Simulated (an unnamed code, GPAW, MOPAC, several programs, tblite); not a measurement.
# LaBi: cheap methods against density-functional theory, part 2 of 2

LaBi is computed with 5 methods, up to r2SCAN.

Several programs; a static lattice, no spin polarisation. Earlier steps stand in the parts before.

### Step 7. GFN2-xTB (tblite): no result

Input file run.py:

```python
import json
from ase import Atoms
from ase.build import make_supercell
from ase.units import Bohr, GPa, Hartree
from tblite.interface import Calculator

atoms = Atoms(['La', 'La', 'Bi', 'Bi'],
              cell=[[5.639687, 0.0, 0.0], [-2.819843, 4.884112, 0.0], [0.0, 0.0, 6.593948]],
              scaled_positions=[[0.333333, 0.666667, -0.0625], [0.666667, 0.333333, 0.4375], [0.333333, 0.666667, 0.4375], [0.666667, 0.333333, 0.9375]],
              pbc=True)
cluster = make_supercell(atoms, [[2, 0, 0], [0, 2, 0], [0, 0, 2]])
calc = Calculator('GFN2-xTB', cluster.numbers, cluster.positions / Bohr, lattice=cluster.cell[:] / Bohr, periodic=cluster.pbc)
calc.set('temperature', 0.02 / Hartree)
calc.set('max-iter', 150)
res = calc.singlepoint()
levels = res.get('orbital-energies') * Hartree
nv = round(res.get('orbital-occupations').sum() / 2)
cells = len(cluster) // len(atoms)
out = {'energy_per_cell': res.get('energy') * Hartree / cells, 'homo': levels[nv - 1], 'lumo': levels[nv],
       'stress': (-res.get('virial') * Hartree / cluster.get_volume() / GPa).tolist(), 'charges': res.get('charges')[:len(atoms)].tolist(), 'electrons': 2 * nv / cells}
json.dump(out, open('results.json', 'w'))
for key, value in out.items():
    print(key, value)
```

Command:

```console
$ python run.py
```

The program printed:

```text
[... start of the log left out ...]
    123     -56.63602284603  -1.8572498E-02   2.8754118E-01
    124     -56.66262911800  -2.6606272E-02   2.8632236E-01
    125     -56.66225481478   3.7430322E-04   2.8991332E-01
    126     -56.63988231550   2.2372499E-02   2.9394350E-01
    127     -56.89192843935  -2.5204612E-01   2.5836827E-01
    128     -56.89239111299  -4.6267364E-04   2.5830104E-01
    129     -56.85547501958   3.6916093E-02   2.6341864E-01
    130     -56.86910002875  -1.3625009E-02   2.6193362E-01
    131     -56.96145625525  -9.2356227E-02   2.4406102E-01
    132     -56.78197950036   1.7947675E-01   2.6242758E-01
    133     -56.36087018591   4.2110931E-01   2.9984038E-01
    134     -56.33096022822   2.9909958E-02   3.0150794E-01
    135     -56.31895564461   1.2004584E-02   3.0249750E-01
    136     -56.46656646755  -1.4761082E-01   2.9453040E-01
    137     -56.47664960480  -1.0083137E-02   2.9887225E-01
    138     -56.48041107908  -3.7614743E-03   2.9489157E-01
    139     -56.44705860136   3.3352478E-02   2.9731172E-01
    140     -56.26562554116   1.8143306E-01   3.1315866E-01
    141     -56.26704845747  -1.4229163E-03   3.1294308E-01
    142     -56.29234414619  -2.5295689E-02   3.0660569E-01
    143     -56.31130956313  -1.8965417E-02   3.0576303E-01
    144     -56.34195108497  -3.0641522E-02   3.0282877E-01
    145     -56.33212511968   9.8259653E-03   3.0402699E-01
    146     -56.32530848289   6.8166368E-03   3.0356290E-01
    147     -56.30933439845   1.5974084E-02   3.1311513E-01
    148     -56.27172939061   3.7605008E-02   3.1801598E-01
    149     -56.32551465076  -5.3785260E-02   3.1578372E-01
    150     -56.20919892455   1.1631573E-01   3.2087465E-01
------------------------------------------------------------

tblite.exceptions.TBLiteRuntimeError: SCF not converged in 150 cycles
```

The run did not converge.

### Step 8. PBE/single-zeta (GPAW): no result

Input file run.py:

```python
import json
from ase import Atoms
from gpaw import GPAW, PW, FermiDirac

atoms = Atoms(['La', 'La', 'Bi', 'Bi'],
              cell=[[5.639687, 0.0, 0.0], [-2.819843, 4.884112, 0.0], [0.0, 0.0, 6.593948]],
              scaled_positions=[[0.333333, 0.666667, -0.0625], [0.666667, 0.333333, 0.4375], [0.333333, 0.666667, 0.4375], [0.666667, 0.333333, 0.9375]],
              pbc=True)
calc = GPAW(mode='lcao', basis='sz(dzp)', h=0.2, xc='PBE', kpts={'size': (6, 6, 4), 'gamma': True},
            occupations=FermiDirac(0.02), maxiter=100, legacy_gpaw=True, txt='gpaw.txt')
atoms.calc = calc
res = {'energy': atoms.get_potential_energy(force_consistent=True)}
res['electrons'] = calc.get_number_of_electrons()
res['k'] = calc.get_ibz_k_points().tolist()
res['levels'] = [calc.get_eigenvalues(kpt=i).tolist() for i in range(len(res['k']))]
points = [[0.0, 0.0, 0.0], [0.5, 0.0, 0.0], [0.333333, 0.333333, 0.0], [0.0, 0.0, 0.5], [0.5, 0.0, 0.5], [0.333333, 0.333333, 0.5]]
bands = calc.fixed_density(kpts=points, symmetry='off', txt='bands.txt')
res['points'] = [bands.get_eigenvalues(kpt=i).tolist() for i in range(len(points))]
json.dump(res, open('results.json', 'w'))
print('free energy (eV):', round(res['energy'], 5))
```

Command:

```console
$ python run.py
```

The program printed:

```text
[... start of the log left out ...]
 |__ |  _|___|_____|  26.7.0
 |___|_|

OpenMP: False

Versions:

Paths:

Git-hashes:

OMP_NUM_THREADS: 1

Input parameters:
  basis: sz(dzp)
  h: 0.2
  kpts: {gamma: True,
         size: (6, 6, 4)}
  maxiter: 100
  mode: lcao
  occupations: {fixmagmom: False,
                name: fermi-dirac,
                width: 0.02}
  xc: PBE

System changes: positions, numbers, cell, pbc, initial_charges, initial_magmoms

Initialize ...

ValueError: invalid literal for int() with base 10: 'b'
```

The program failed.

### Step 9. The ladder

Gap and time are those of the single point on the reference cell; the volume comes from each method's relaxation, or else from its energy curve; the modulus is at fixed shape. Times are rough (shared host).

```tsv
method	kind	gap (eV)	volume (Å³/atom)	B₀ (GPa)	atoms computed	CPU time
PM7	semi-empirical	2.66	–	–	32	–
GFN1-xTB (tblite)	tight binding	0.01	–	–	32	–
coarse PBE	low cutoff and mesh	0.00	–	–	4	2.2 s
PBE	plane waves	0.00	45.65	36	4	9.3 s
r2SCAN	plane waves	0.14	45.41	39	4	23 s
```

### Step 10. Outcome

This closing draws on all 2 parts.

| quantity | value |
| --- | --- |
| r2SCAN | gap 0.14 eV, 45.41 Å³/atom, B₀ 39 GPa |
| gap: nearest and farthest of the other methods | GFN1-xTB (tblite), coarse PBE (about 0.13 eV off); PM7 (+2.52 eV) |

**Reading.** For the gap (full PBE left aside), GFN1-xTB (tblite), coarse PBE tie for nearest to r2SCAN, all without the gap that it finds; PM7 is farthest. A minimal basis or a coarse cutoff and mesh shifts results by its own error, so closeness to r2SCAN can be chance. Cluster runs see only the k-points that fold onto the zone centre, so their gaps can miss the band edges. No volume is given for PM7, GFN1-xTB (tblite), coarse PBE, which can hide a larger miss. Overlaps count as a gap of zero in the misses; they are coarse PBE -0.08, PBE -0.04 eV. Coarse PBE, PBE disagree with r2SCAN even on whether there is a gap. r2SCAN is a yardstick, not the truth: it usually gives gaps below the measured ones. Spin-orbit coupling is left out throughout, and with elements this heavy it can close so small a gap.
